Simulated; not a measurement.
# HfZr3S8: a trial structure relaxed, part 2 of 3

Where does this trial cell of HfZr3S8 go when cell and atoms are let free?

DFT PBE, scalar-relativistic, plane waves, PAW. Earlier steps stand in the parts before.

### 3 Coarse relaxation

Contents of input.yaml:

```yaml
crystal:
  lattice:
    - [3.59438526, 0.0, 0.0]
    - [-1.79719263, 3.11282895, 0.0]
    - [0.0, 0.0, 23.17042393]
  atoms:
    - { symbol: Zr, position: [0.0, 0.0, 0.75] }
    - { symbol: Zr, position: [0.0, 0.0, 0.25] }
    - { symbol: Zr, position: [0.0, 0.0, 0.5] }
    - { symbol: Hf, position: [0.0, 0.0, 0.0] }
    - { symbol: S, position: [0.33333333, 0.66666667, 0.8123] }
    - { symbol: S, position: [0.33333333, 0.66666667, 0.0623] }
    - { symbol: S, position: [0.33333333, 0.66666667, 0.3123] }
    - { symbol: S, position: [0.33333333, 0.66666667, 0.5623] }
    - { symbol: S, position: [0.66666667, 0.33333333, 0.9377] }
    - { symbol: S, position: [0.66666667, 0.33333333, 0.1877] }
    - { symbol: S, position: [0.66666667, 0.33333333, 0.4377] }
    - { symbol: S, position: [0.66666667, 0.33333333, 0.6877] }
basis:
  ecutwfc: 420
kpoints:
  mp_grid: { grid: [6, 6, 1] }
hamiltonian:
  xc: pbe
scf:
  occupations: { method: gaussian, width: 0.1 }
  lower_state_search: "off"
output:
  forces: true
  stress: true
  eigenvalues: true
relax:
  adjacent_minimum: "off"
  f_tol: 0.04
  max_steps: 70
  cell: { stress_tol: 0.4 }
```

On the command line:

```bash
$ dft run input.yaml --threads 1 --pin off --max-ram 2560MiB --backend cpu --events-out ev --progress --plain --runs-dir out
```

The program printed:

```text
Warning: RAYON_NUM_THREADS=1 ignored (pool sized by the plan → 1); use --threads N
Engine: dft, x86_64-unknown-linux-gnu
Pseudopotentials: kind: paw
Pseudopotential: Zr, paw, valence charge 12, recommended cutoff 420 eV (normal), Zr.paw
Pseudopotential: Hf, paw, valence charge 26, recommended cutoff 420 eV (normal), Hf.paw
Pseudopotential: S, paw, valence charge 6, recommended cutoff 420 eV (normal), S.paw
Functional definition: PBE
  parameter kappa = 0.804
  parameter beta = 0.06672455060314922
  exchange = pbe_x(kappa = kappa, mu = beta*pi^2/3)
  correlation = pbe_c(beta = beta)
Crystal: 12 atoms, lattice volume = 259.247 Å³
Basis set: ecut = 420 eV, 4973 PW (Γ), exchange–correlation on 50×50×320 points (8 copies of the dense FFT grid, shifted against one another)
Bands: 67, of which v1, the nominal top of the filled ones, is band 55 counted from 1 (54 counted from 0)
Symmetry: 12 space group operations
Space group: P-3m1 (ITA 164), of the structure as read, at distance tolerance 6.4e-5 Å
k-points: 7 of 36
Non-local potential: Zr, projectors of the file, l = 0: 3, l = 1: 2, l = 2: 2, l = 3: 2
Non-local potential: Hf, projectors of the file, l = 0: 3, l = 1: 2, l = 2: 2, l = 3: 3
Non-local potential: S, projectors of the file, l = 0: 2, l = 1: 2, l = 2: 2
PAW form: soft (Blöchl's): semilocal exchange-correlation on the pseudo side does not see the compensation charge
PAW one-centre angular grid: Zr, 590 points (default); XC on 64 Gauss nodes
PAW one-centre angular grid: Hf, 590 points (default); XC on 64 Gauss nodes
PAW one-centre angular grid: S, 110 points (default); XC on 64 Gauss nodes
Initial density: superposition of atomic densities (neutral atoms: chi_scale 0, normalization atom), corrected by the library's trained network
Initial wavefunctions: pseudopotential atomic-orbital guess
Functional: x = pbe(κ = 0.804, μ = 0.2195149727645171), c = pbe(β = 0.06672455060314922)
SCF iter   1: F=—  HF=-35507.718921 eV  |F-HF|=—  |Δ(HF+E_count)|=         —  Δρ=1.45e-3  dr2=1.95e-2  ethr=1.77e-3  ⟨swp⟩=5.3  Hψ=1630  notcnv=0
preconditioner: auto → Resta (q_TF=auto, 2.365 Å⁻¹)  ε∞=6.3  [insulator: Δε(μ)=0.807 eV  Ē_g=8.844 eV  σ=0.100 eV  W_gap=1.00  n_scr=70 (ndim 8)  ℏωp=20.4 eV  f_vac=0.017  D(μ)=0.00/eV (n_scr^D=0)  ε∞_Penn≈6.3]
SCF iter   2: F=—  HF=-35507.714469 eV  |F-HF|=—  |Δ(HF+E_count)|=   4.45e-3  Δρ=7.92e-4  dr2=3.14e-3  ethr=1.77e-5  ⟨swp⟩=2.0  Hψ=806  notcnv=0
SCF iter   3: F=—  HF=-35507.714805 eV  |F-HF|=—  |Δ(HF+E_count)|=   3.36e-4  Δρ=2.77e-4  dr2=9.98e-4  ethr=2.86e-6  ⟨swp⟩=2.0  Hψ=592  notcnv=0
SCF iter   4: F=—  HF=-35507.714787 eV  |F-HF|=—  |Δ(HF+E_count)|=   1.84e-5  Δρ=1.11e-4  dr2=1.25e-4  ethr=9.07e-7  ⟨swp⟩=2.0  Hψ=557  notcnv=0
SCF iter   5: F=—  HF=-35507.714772 eV  |F-HF|=—  |Δ(HF+E_count)|=   1.43e-5  Δρ=5.60e-5  dr2=1.56e-5  ethr=1.14e-7  ⟨swp⟩=2.0  Hψ=775  notcnv=0
SCF iter   6: F=—  HF=-35507.715239 eV  |F-HF|=—  |Δ(HF+E_count)|=   4.66e-4  Δρ=3.24e-5  dr2=3.30e-6  ethr=1.42e-8  ⟨swp⟩=2.6  Hψ=815  notcnv=0
SCF iter   7: F=—  HF=-35507.715239 eV  |F-HF|=—  |Δ(HF+E_count)|=   4.05e-7  Δρ=1.20e-5  dr2=5.78e-7  ethr=3.00e-9  ⟨swp⟩=2.0  Hψ=809  notcnv=0
SCF iter   8: F=-35507.715239 eV  HF=-35507.715239 eV  |F-HF|=7.99e-9  |Δ(HF+E_count)|=   3.51e-7  Δρ=3.69e-6  dr2=6.03e-8  ethr=9.09e-11  ⟨swp⟩=8.6  Hψ=2199  notcnv=0
SCF 1 converged in 8 iterations: F = -35507.715239 eV  dr2 = 6.03e-8
relax step   1: F+E_penalty+E_count = -35507.71523941 eV  Δ(F+E_penalty+E_count) = +0.000e0 eV  max|allowed force component| = 4.492e-1 eV/Å  Δτ_max = 0.0000 Å  P = +5.814 GPa  Ω = 259.247 Å³  (8 SCF iters, dr2 threshold 1.00e-7 eV, accepted)
Crystal: 12 atoms, lattice volume = 297.105 Å³
Basis set: ecut = 420 eV, 5817 PW (Γ), exchange–correlation on 50×50×320 points (8 copies of the dense FFT grid, shifted against one another)
Initial density: handed on by an earlier stage of this run
Initial wavefunctions: those handed on with the density
iter 1 solved again at ethr=1.86e-3 eV; its pass at ethr=3.10e-3 eV (dr2=2.04e0 eV) is discarded
SCF iter   1: F=—  HF=-35508.409718 eV  |F-HF|=—  |Δ(HF+E_count)|=         —  Δρ=1.17e-2  dr2=2.04e0  ethr=1.86e-3  ⟨swp⟩=1.0  Hψ=2504  notcnv=0
preconditioner: auto → Resta (q_TF=auto, 2.312 Å⁻¹)  ε∞=6.1  [insulator: Δε(μ)=0.391 eV  Ē_g=8.430 eV  σ=0.100 eV  W_gap=0.99  n_scr=70 (ndim 8)  ℏωp=19.0 eV  f_vac=0.096  D(μ)=0.03/eV (n_scr^D=0)  ε∞_Penn≈6.1]
SCF iter   2: F=—  HF=-35508.035445 eV  |F-HF|=—  |Δ(HF+E_count)|=   3.74e-1  Δρ=4.89e-3  dr2=2.70e-1  ethr=1.86e-3  ⟨swp⟩=2.9  Hψ=943  notcnv=0  defer=3
SCF iter   3: F=—  HF=-35507.973400 eV  |F-HF|=—  |Δ(HF+E_count)|=   6.20e-2  Δρ=1.97e-3  dr2=5.04e-2  ethr=2.46e-4  ⟨swp⟩=2.0  Hψ=760  notcnv=0  defer=4
SCF iter   4: F=—  HF=-35507.964043 eV  |F-HF|=—  |Δ(HF+E_count)|=   9.36e-3  Δρ=1.32e-3  dr2=1.23e-2  ethr=4.58e-5  ⟨swp⟩=2.0  Hψ=850  notcnv=0  defer=8
SCF iter   5: F=—  HF=-35507.963037 eV  |F-HF|=—  |Δ(HF+E_count)|=   1.01e-3  Δρ=6.05e-4  dr2=2.74e-3  ethr=1.12e-5  ⟨swp⟩=2.0  Hψ=801  notcnv=0  defer=11
SCF iter   6: F=—  HF=-35507.963945 eV  |F-HF|=—  |Δ(HF+E_count)|=   9.08e-4  Δρ=2.36e-4  dr2=4.17e-4  ethr=2.49e-6  ⟨swp⟩=2.0  Hψ=768  notcnv=0  defer=14
SCF iter   7: F=—  HF=-35507.964286 eV  |F-HF|=—  |Δ(HF+E_count)|=   3.42e-4  Δρ=9.22e-5  dr2=7.54e-5  ethr=3.79e-7  ⟨swp⟩=2.0  Hψ=630  notcnv=0  defer=14
SCF iter   8: F=—  HF=-35507.964303 eV  |F-HF|=—  |Δ(HF+E_count)|=   1.72e-5  Δρ=4.59e-5  dr2=2.52e-5  ethr=6.85e-8  ⟨swp⟩=2.0  Hψ=623  notcnv=0  defer=14
SCF iter   9: F=—  HF=-35507.964302 eV  |F-HF|=—  |Δ(HF+E_count)|=   1.85e-6  Δρ=1.74e-5  dr2=1.98e-6  ethr=2.29e-8  ⟨swp⟩=2.0  Hψ=667  notcnv=0  defer=14
SCF iter  10: F=-35507.964303 eV  HF=-35507.964303 eV  |F-HF|=6.93e-8  |Δ(HF+E_count)|=   1.33e-6  Δρ=5.56e-6  dr2=2.53e-7  ethr=1.09e-9  ⟨swp⟩=12.0  Hψ=2278  notcnv=0
SCF 2 converged in 10 iterations: F = -35507.964303 eV  dr2 = 2.53e-7
relax step   2: F+E_penalty+E_count = -35507.96430277 eV  Δ(F+E_penalty+E_count) = -2.491e-1 eV  max|allowed force component| = 1.097e-1 eV/Å  Δτ_max = 0.1220 Å  P = -1.878 GPa  Ω = 297.105 Å³  energy of the carried Pulay correction = -4.463e-3 eV  (10 SCF iters, dr2 threshold 1.20e-6 eV, accepted)
Crystal: 12 atoms, lattice volume = 292.840 Å³
Basis set: ecut = 420 eV, 5735 PW (Γ), exchange–correlation on 50×50×320 points (8 copies of the dense FFT grid, shifted against one another)
iter 1 solved again at ethr=7.53e-5 eV; its pass at ethr=3.10e-3 eV (dr2=8.29e-2 eV) is discarded
SCF iter   1: F=—  HF=-35508.109581 eV  |F-HF|=—  |Δ(HF+E_count)|=         —  Δρ=2.95e-3  dr2=8.87e-2  ethr=7.53e-5  ⟨swp⟩=2.0  Hψ=2331  notcnv=0
preconditioner: auto → Resta (q_TF=auto, 2.317 Å⁻¹)  ε∞=6.0  [insulator: Δε(μ)=1.078 eV  Ē_g=8.584 eV  σ=0.100 eV  W_gap=1.00  n_scr=72 (ndim 8)  ℏωp=19.2 eV  f_vac=0.076  D(μ)=0.00/eV (n_scr^D=0)  ε∞_Penn≈6.0]
SCF iter   2: F=—  HF=-35508.095086 eV  |F-HF|=—  |Δ(HF+E_count)|=   1.45e-2  Δρ=1.11e-3  dr2=6.66e-3  ethr=7.53e-5  ⟨swp⟩=2.0  Hψ=625  notcnv=0
SCF iter   3: F=—  HF=-35508.094407 eV  |F-HF|=—  |Δ(HF+E_count)|=   6.79e-4  Δρ=5.18e-4  dr2=1.53e-3  ethr=6.06e-6  ⟨swp⟩=2.0  Hψ=734  notcnv=0
SCF iter   4: F=—  HF=-35508.094423 eV  |F-HF|=—  |Δ(HF+E_count)|=   1.59e-5  Δρ=2.18e-4  dr2=2.57e-4  ethr=1.39e-6  ⟨swp⟩=2.0  Hψ=851  notcnv=0
SCF iter   5: F=—  HF=-35508.094571 eV  |F-HF|=—  |Δ(HF+E_count)|=   1.48e-4  Δρ=9.40e-5  dr2=8.29e-5  ethr=2.34e-7  ⟨swp⟩=2.0  Hψ=828  notcnv=0
SCF iter   6: F=—  HF=-35508.094564 eV  |F-HF|=—  |Δ(HF+E_count)|=   6.55e-6  Δρ=4.16e-5  dr2=1.64e-5  ethr=7.54e-8  ⟨swp⟩=2.0  Hψ=724  notcnv=0
SCF iter   7: F=—  HF=-35508.094565 eV  |F-HF|=—  |Δ(HF+E_count)|=   1.00e-6  Δρ=1.97e-5  dr2=3.92e-6  ethr=1.49e-8  ⟨swp⟩=2.0  Hψ=675  notcnv=0
SCF iter   8: F=—  HF=-35508.094565 eV  |F-HF|=—  |Δ(HF+E_count)|=   1.62e-7  Δρ=9.68e-6  dr2=1.27e-6  ethr=1.09e-9  ⟨swp⟩=7.0  Hψ=2044  notcnv=0
SCF iter   9: F=-35508.094565 eV  HF=-35508.094565 eV  |F-HF|=1.77e-8  |Δ(HF+E_count)|=   1.35e-7  Δρ=3.47e-6  dr2=7.85e-8  ethr=1.09e-9  ⟨swp⟩=4.0  Hψ=1630  notcnv=0
SCF 3 converged in 9 iterations: F = -35508.094565 eV  dr2 = 7.85e-8
relax step   3: F+E_penalty+E_count = -35508.09456528 eV  Δ(F+E_penalty+E_count) = -1.303e-1 eV  max|allowed force component| = 3.993e-2 eV/Å  Δτ_max = 0.0123 Å  P = -0.112 GPa  Ω = 292.840 Å³  energy of the carried Pulay correction = -3.990e-3 eV  (9 SCF iters, dr2 threshold 1.20e-6 eV, accepted)
[... 15 lines left out ...]
relax step   4: F+E_penalty+E_count = -35508.10785331 eV  Δ(F+E_penalty+E_count) = -1.329e-2 eV  max|allowed force component| = 1.928e-2 eV/Å  Δτ_max = 0.0232 Å  P = +0.285 GPa  Ω = 296.229 Å³  energy of the carried Pulay correction = -4.366e-3 eV  (10 SCF iters, accepted)
[... 16 lines left out ...]
relax step   5: F+E_penalty+E_count = -35508.11394513 eV  Δ(F+E_penalty+E_count) = -6.092e-3 eV  max|allowed force component| = 1.771e-2 eV/Å  Δτ_max = 0.0246 Å  P = +0.241 GPa  Ω = 301.528 Å³  energy of the carried Pulay correction = -4.945e-3 eV  (11 SCF iters, accepted)
Basis set: ecut = 420 eV, 5871 PW (Γ), exchange–correlation on 50×50×360 points (8 copies of the dense FFT grid, shifted against one another)
Initial wavefunctions: pseudopotential atomic-orbital guess (no wavefunctions were taken with the density)
iter 1 solved again at ethr=9.59e-8 eV; its pass at ethr=3.10e-3 eV (dr2=1.05e-4 eV) is discarded
SCF iter   1: F=—  HF=-35508.123479 eV  |F-HF|=—  |Δ(HF+E_count)|=         —  Δρ=1.74e-4  dr2=1.08e-5  ethr=9.59e-8  ⟨swp⟩=4.0  Hψ=3156  notcnv=0
preconditioner: auto → Resta (q_TF=auto, 2.306 Å⁻¹)  ε∞=5.8  [insulator: Δε(μ)=1.104 eV  Ē_g=8.609 eV  σ=0.100 eV  W_gap=1.00  n_scr=72 (ndim 8)  ℏωp=18.9 eV  f_vac=0.120  D(μ)=0.00/eV (n_scr^D=0)  ε∞_Penn≈5.8]
SCF iter   2: F=—  HF=-35508.123851 eV  |F-HF|=—  |Δ(HF+E_count)|=   3.72e-4  Δρ=9.18e-5  dr2=2.91e-6  ethr=9.85e-9  ⟨swp⟩=2.4  Hψ=793  notcnv=0
SCF iter   3: F=—  HF=-35508.123970 eV  |F-HF|=—  |Δ(HF+E_count)|=   1.18e-4  Δρ=8.01e-6  dr2=1.13e-7  ethr=2.65e-9  ⟨swp⟩=2.0  Hψ=847  notcnv=0
SCF iter   4: F=-35508.123969 eV  HF=-35508.123969 eV  |F-HF|=1.15e-8  |Δ(HF+E_count)|=   1.53e-7  Δρ=3.01e-6  dr2=6.23e-9  ethr=6.98e-12  ⟨swp⟩=4.9  Hψ=2262  notcnv=0
SCF 6 converged in 4 iterations: F = -35508.123969 eV  dr2 = 6.23e-9
relax step   6: F+E_penalty+E_count = -35508.12396938 eV  Δ(F+E_penalty+E_count) = -1.002e-2 eV  max|allowed force component| = 1.692e-2 eV/Å  Δτ_max = 0.0000 Å  P = +0.275 GPa  Ω = 301.528 Å³  stress off target by 3.00e-1 GPa  SCF on the basis re-selected at this cell (its energy is not comparable with the rows above)  (4 SCF iters)
basis re-selected at this cell: Δ(F+E_penalty+E_count) = -1.002e-2 eV, ΔP = +0.034 GPa vs the last step (what re-selecting the basis moved, of the pressure what is left beyond the Pulay correction that the steps carried, after the strain that the cell walked since its last selection, with what the two solves' SCF thresholds leave and, on support functions, any second-order correction that the steps lacked; it is no measure of the basis error at this ecutwfc). The dense FFT grid was sized anew with the basis: this SCF ran on 25×25×180 points, the steps before it on 25×25×160, so part of this shift can come from that change (see relax.cell in the input reference). This SCF's stress stands 3.00e-1 GPa from its target on what of the cell is left free (relax.cell.stress_tol is 4.00e-1 GPa) and its largest allowed force component is 1.69e-2 eV/Å (relax.f_tol is 4.00e-2 eV/Å): within both
SCF converged after 4 iterations
Free energy (F): -35508.123969 eV
Harris-Foulkes:  -35508.123969 eV  (|F-HF|=1.15e-8)
Internal energy: -35508.123969 eV  (E = F + TS)
E sigma→0 (E₀):  -35508.123969 eV
Fermi energy:    6.591156 eV
--- Per-component energies (eV) ---
  E_band       = -877.789054
  E_kinetic    = 2270.776325
  E_local      = -18509.415871  (includes V_loc(G=0)·N_el)
  E_nonlocal   = -783.568309
  E_hartree    = 8267.847927
  E_xc         = -1563.280472
  E_vxc        = -1539.656909  (∫ρ·V_xc dr)
  E_paw        = -20588.455678  (= ΣΔE_a)
  E_vpaw       = 1148.380478  (= ΣTr[D̂ρ^β])
  E_aug_tail   = 0.000083  (compensation charges beyond the density's cutoff)
  E_ewald      = -4602.027975
  E_smearing   = -0.000000  (= −TS)
  E_closure    = 0.000000  (closes the sum)
  Σ components = -35508.123969   (vs F -35508.123969, Δ=0.00e0)
--- Forces (eV/Å), atoms counted from 1 ---
  atom   1  Zr     0.00000000    -0.00000000     0.00004201
  atom   2  Zr    -0.00000000     0.00000000    -0.00004201
  atom   3  Zr    -0.00000000     0.00000000     0.00000000
  atom   4  Hf     0.00000000     0.00000000     0.00000000
  atom   5  S     -0.00000000     0.00000000     0.01579170
  atom   6  S     -0.00000000     0.00000000     0.01603990
  atom   7  S     -0.00000000     0.00000000     0.01631885
  atom   8  S     -0.00000000     0.00000000     0.01691951
  atom   9  S      0.00000000    -0.00000000    -0.01603990
  atom  10  S      0.00000000    -0.00000000    -0.01579170
  atom  11  S     -0.00000000     0.00000000    -0.01691951
  atom  12  S      0.00000000     0.00000000    -0.01631885
  max |Σ_I F_I| component: 1.11e-16 eV/Å
--- Stress (GPa, compression-positive) ---
        0.262665       0.000000       0.000000
        0.000000       0.262665       0.000000
        0.000000       0.000000       0.300379
  P = ⅓ Tr σ = 0.2752 GPa (2.752 kbar)
--- Band table (eV; the first three rows and the last of 7) ---
  k-point 0: bands = ["-55.9432", "-42.8544", "-42.8544", "-42.8539", "-24.6143", "-24.5054", "-24.5054", "-20.9131", "-20.9131", "-20.9126", "-20.7623", "-20.7623", "-20.7623", "-20.7623", "-20.7618", "-20.7618", "-6.7009", "-6.3808", "-6.3516", "-6.3159", "-6.0470", "-5.9058", "-5.8847", "-5.8847", "-5.8801", "-5.8801", "-5.8640", "-5.2601", "-5.1985", "-5.1714", "-5.1109", "1.9699", "2.2126", "2.3063", "2.5821", "3.3978", "3.3978", "3.4108", "3.4108", "3.4144", "3.4144", "3.4189", "3.4189", "4.7349", "5.2563", "5.2801", "5.7905", "5.9953", "5.9953", "6.0146", "6.0146", "6.0212", "6.0212", "6.0404", "6.0404", "7.7066", "7.7066", "7.7106", "7.7106", "7.7147", "7.7147", "8.0916", "8.0916", "8.5434", "8.6999", "8.7722", "8.9379"]
  k-point 1: bands = ["-55.9419", "-42.8498", "-42.8498", "-42.8493", "-24.6062", "-24.5481", "-24.5150", "-20.8992", "-20.8992", "-20.8987", "-20.8271", "-20.8271", "-20.8267", "-20.7762", "-20.7762", "-20.7758", "-6.4335", "-6.1148", "-6.0885", "-6.0527", "-6.0203", "-5.9035", "-5.8834", "-5.8821", "-5.8803", "-5.8690", "-5.8579", "-5.2897", "-5.2381", "-5.2144", "-5.1650", "2.2996", "2.4940", "2.5959", "2.8282", "2.9259", "3.0255", "3.0898", "3.1155", "3.5435", "3.5563", "3.5635", "3.5717", "4.5542", "4.6267", "4.6530", "4.6639", "5.3456", "5.4274", "5.4457", "5.4673", "5.4856", "5.6193", "5.6917", "5.9411", "7.7183", "7.7309", "7.7473", "7.9982", "8.4315", "8.4329", "8.4345", "8.8362", "8.8688", "9.0202", "9.1546", "9.4689"]
  k-point 2: bands = ["-55.9393", "-42.8406", "-42.8406", "-42.8401", "-24.6326", "-24.5894", "-24.5342", "-20.9549", "-20.9549", "-20.9544", "-20.8702", "-20.8702", "-20.8697", "-20.8040", "-20.8040", "-20.8035", "-6.0446", "-5.9512", "-5.8988", "-5.8886", "-5.8839", "-5.8776", "-5.8747", "-5.6627", "-5.6115", "-5.5877", "-5.5668", "-5.2610", "-5.2438", "-5.2135", "-5.1985", "2.0958", "2.3720", "2.4385", "2.4895", "2.8590", "2.9907", "3.0546", "3.1727", "3.4401", "3.6788", "3.6813", "3.7007", "3.7093", "3.7107", "3.7279", "3.9175", "4.9711", "5.0443", "5.0779", "5.0832", "5.0995", "5.2484", "5.2775", "5.4528", "7.3281", "7.3656", "7.4225", "7.5721", "9.1524", "9.1626", "9.1735", "9.4046", "9.4771", "9.5552", "9.7003", "9.9731"]
  k-point 6: bands = ["-55.9373", "-42.8337", "-42.8337", "-42.8332", "-24.6219", "-24.6219", "-24.5776", "-20.9371", "-20.9371", "-20.9371", "-20.9371", "-20.9367", "-20.9367", "-20.8498", "-20.8498", "-20.8493", "-5.9512", "-5.9512", "-5.8966", "-5.8875", "-5.8875", "-5.8869", "-5.8681", "-5.2212", "-5.2212", "-5.1979", "-5.1979", "-5.1975", "-5.1975", "-5.1971", "-5.1971", "2.3577", "2.6819", "2.6819", "2.8046", "2.8046", "2.8245", "2.8245", "2.8502", "2.8502", "2.9132", "2.9588", "3.0145", "4.1830", "4.1830", "4.2435", "4.2435", "4.2576", "4.2576", "4.2942", "4.3190", "4.3190", "4.4366", "4.4951", "4.5868", "8.3972", "8.4174", "8.4351", "8.7555", "9.1163", "9.1163", "9.1844", "9.1844", "9.2476", "9.2476", "9.6546", "9.6546"]
--- Relaxed structure (5 steps of the walk, 5 accepted, 1 SCFs on fresh bases) ---
  F+E_penalty+E_count = -35508.12396938 eV   max|allowed force component| = 1.692e-2 eV/Å   (the final SCF, on the basis selected at the relaxed cell)
  cell:  # Å, volume = 301.5277 Å³
    - [3.6760492543374026, -2.5476820537570837e-32, 1.791864597311092e-17]
    - [-1.8380246271687013, 3.1835520398190336, -8.959322986555424e-18]
    - [1.1550865952296494e-16, 2.4634618544431024e-31, 25.765223277319425]
  atoms:
    - { symbol: Zr, position: [-7.551724128231408e-20, -6.279878933798937e-33, 0.7496834460140521] }
    - { symbol: Zr, position: [7.551724128233103e-20, 7.661658534996068e-33, 0.25031655398594793] }
    - { symbol: Zr, position: [0.0, -9.589962903830927e-34, 0.5] }
    - { symbol: Hf, position: [-1.283806519291344e-32, 1.5467682102953047e-34, 2.277235232598004e-19] }
    - { symbol: S, position: [0.33333333333333337, 0.6666666666666667, 0.8059460458883967] }
    - { symbol: S, position: [0.33333333333333337, 0.6666666666666667, 0.05559739266081359] }
    - { symbol: S, position: [0.33333333333333337, 0.6666666666666667, 0.30657940776609904] }
    - { symbol: S, position: [0.33333333333333337, 0.6666666666666667, 0.5562605212519612] }
    - { symbol: S, position: [0.6666666666666667, 0.33333333333333337, 0.9444026073391866] }
    - { symbol: S, position: [0.6666666666666667, 0.33333333333333337, 0.1940539541116034] }
    - { symbol: S, position: [0.6666666666666667, 0.33333333333333337, 0.4437394787480389] }
    - { symbol: S, position: [0.6666666666666667, 0.33333333333333337, 0.6934205922339011] }
```

Run time: 71 s. Hardware: 1 thread of Intel Xeon Platinum 8259CL at 2.50GHz (Skylake/Cascade Lake), shared host; peak memory 0.64 GiB.

Relaxation path:

```
step  energy from step 1 (eV/cell)  largest force component (eV/Å)  pressure (GPa)  volume (Å³)
   1                        0.0000                          0.4492            5.81       259.25
   2                       -0.2491                          0.1097           -1.88       297.10
   3                       -0.3793                          0.0399           -0.11       292.84
   4                       -0.3926                          0.0193            0.29       296.23
   5                       -0.3987                          0.0177            0.24       301.53
   6                       -0.4087                          0.0169            0.28       301.53
```

Step 1 is the start. Step 6 repeats the geometry before it on a plane-wave basis chosen anew for that cell, so its energy need not be comparable with the rows above.

|  | before | after | change |
| --- | --- | --- | --- |
| a (Å) | 3.594 | 3.676 | +2.3 % |
| b (Å) | 3.594 | 3.676 | +2.3 % |
| c (Å) | 23.170 | 25.765 | +11.2 % |
| volume (Å³/atom) | 21.60 | 25.13 | +16.3 % |
| shortest distance (Å) | 2.528 | 2.561 | +1.3 % |
| space group (0.01 Å) | P-3m1 | P-3m1 | same |

The end holds layers, chains or molecules that no bond joins, and this functional has no dispersion term, so the space between them comes out too large.

Forces and stress were held to the start's 12 operations: a distortion of lower symmetry was not tested.

[end of part 2 of 3]
